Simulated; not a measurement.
A first try at a rigid scan of one bond length of C2H3FSi, SMILES FC#C[SiH3], using the DFT code, driven from Python.

The script, `c2h3fsi.py`:
```python
'''Stretching a bond of C2H3FSi, the rest held rigid.'''

import warnings

import dft as az
from ase import Atoms
import matplotlib.pyplot as plt
import numpy as np

params = {
    'basis_set': 'def2-SVP',
    'functional': 'R2SCAN0',
}

warnings.simplefilter('ignore', az.DeckWarning)

atoms = Atoms(['F', 'C', 'C', 'Si', 'H', 'H', 'H'], positions=[
    (1.8946, -2.4237, 1.3411),
    (1.0867, -1.4143, 0.785),
    (0.3824, -0.5458, 0.2866),
    (-0.5571, 0.8026, -0.4553),
    (-1.5599, 0.2153, -1.4763),
    (-1.4342, 1.4911, 0.5924),
    (0.2487, 1.8069, -1.1192),
])
geometry = az.Crystal.molecule_from_ase(atoms)

symbols = [site.symbol for site in geometry.cartesian_sites]
start = np.array([site.position_ang for site in geometry.cartesian_sites])
axis = (start[5] - start[3]) / np.linalg.norm(start[5] - start[3])
moving = [5]
lengths, energies = [1.3, 1.41, 1.53, 1.68, 1.91, 2.3, 2.75, 3.37], []
for length in lengths:
    xyz = start.copy()
    xyz[moving] += (length - np.linalg.norm(start[5] - start[3])) * axis
    point = az.Crystal.molecule()
    for symbol, place in zip(symbols, xyz):
        point = point.atom(symbol, place.tolist())
    base = (
        point.calculation()
        .basis(gaussian=params['basis_set'])
        .functional(params['functional'])
    )
    r = base.run(threads=1, pin='off').report()
    energies.append(r['free_energy_ev'])
    print(f'r = {length:6.3f} A  E = {energies[-1]:.5f} eV  <S^2> = {abs(r["mean_field"]["state"]["spin_squared"]):.3f}')

print('energy above the lowest point (eV):', [round(e - min(energies), 3) for e in energies])
plt.figure(figsize=(4.5, 3))
plt.plot(lengths, np.array(energies) - min(energies), 'o-')
plt.xlabel('bond length (A)')
plt.ylabel('E - E(min) (eV)')
plt.tight_layout()
plt.savefig('scan.png', dpi=100)
```

```console
$ python c2h3fsi.py
Traceback (most recent call last):
  File "c2h3fsi.py", line 44, in <module>
    r = base.run(threads=1, pin='off').report()
TypeError: 'dict' object is not callable
```

What is wrong, and how is it mended?

The fault: report is a dict, not a method. The correction:

`c2h3fsi.py`
```python
'''Stretching a bond of C2H3FSi, the rest held rigid.'''

import warnings

import dft as az
from ase import Atoms
import matplotlib.pyplot as plt
import numpy as np

params = {
    'basis_set': 'def2-SVP',
    'functional': 'R2SCAN0',
}

warnings.simplefilter('ignore', az.DeckWarning)

atoms = Atoms(['F', 'C', 'C', 'Si', 'H', 'H', 'H'], positions=[
    (1.8946, -2.4237, 1.3411),
    (1.0867, -1.4143, 0.785),
    (0.3824, -0.5458, 0.2866),
    (-0.5571, 0.8026, -0.4553),
    (-1.5599, 0.2153, -1.4763),
    (-1.4342, 1.4911, 0.5924),
    (0.2487, 1.8069, -1.1192),
])
geometry = az.Crystal.molecule_from_ase(atoms)

symbols = [site.symbol for site in geometry.cartesian_sites]
start = np.array([site.position_ang for site in geometry.cartesian_sites])
axis = (start[5] - start[3]) / np.linalg.norm(start[5] - start[3])
moving = [5]
lengths, energies = [1.3, 1.41, 1.53, 1.68, 1.91, 2.3, 2.75, 3.37], []
for length in lengths:
    xyz = start.copy()
    xyz[moving] += (length - np.linalg.norm(start[5] - start[3])) * axis
    point = az.Crystal.molecule()
    for symbol, place in zip(symbols, xyz):
        point = point.atom(symbol, place.tolist())
    base = (
        point.calculation()
        .basis(gaussian=params['basis_set'])
        .functional(params['functional'])
    )
    r = base.run(threads=1, pin='off').report
    energies.append(r['free_energy_ev'])
    print(f'r = {length:6.3f} A  E = {energies[-1]:.5f} eV  <S^2> = {abs(r["mean_field"]["state"]["spin_squared"]):.3f}')

print('energy above the lowest point (eV):', [round(e - min(energies), 3) for e in energies])
plt.figure(figsize=(4.5, 3))
plt.plot(lengths, np.array(energies) - min(energies), 'o-')
plt.xlabel('bond length (A)')
plt.ylabel('E - E(min) (eV)')
plt.tight_layout()
plt.savefig('scan.png', dpi=100)
```

The mended script runs so:

```console
$ python c2h3fsi.py
r =  1.300 A  E = -12703.43239 eV  <S^2> = 0.000
r =  1.410 A  E = -12703.79741 eV  <S^2> = 0.000
r =  1.530 A  E = -12703.83997 eV  <S^2> = 0.000
r =  1.680 A  E = -12703.58977 eV  <S^2> = 0.000
r =  1.910 A  E = -12702.90342 eV  <S^2> = 0.000
r =  2.300 A  E = -12701.57446 eV  <S^2> = 0.000
r =  2.750 A  E = -12700.27676 eV  <S^2> = 0.000
r =  3.370 A  E = -12699.04322 eV  <S^2> = 0.000
energy above the lowest point (eV): [0.408, 0.043, 0.0, 0.25, 0.937, 2.266, 3.563, 4.797]
```

Notes:
- Total energies depend on the basis set; only differences at equal settings carry meaning.
- The rest of the molecule is held rigid at a force-field or estimated start geometry, and the basis set is modest; single-reference methods fail as a bond breaks.
- The orbitals are restricted, so S² is zero by construction.
- Toward dissociation an unrestricted state can lie under the restricted one, by tenths of an eV for polar bonds under a functional and by 1 to 2 eV or more for others.
- Hardware and time: 27 s on 1 thread of AMD EPYC 7R43 64-Core Processor (Zen 3), on a shared host, peak memory 0.26 GiB.
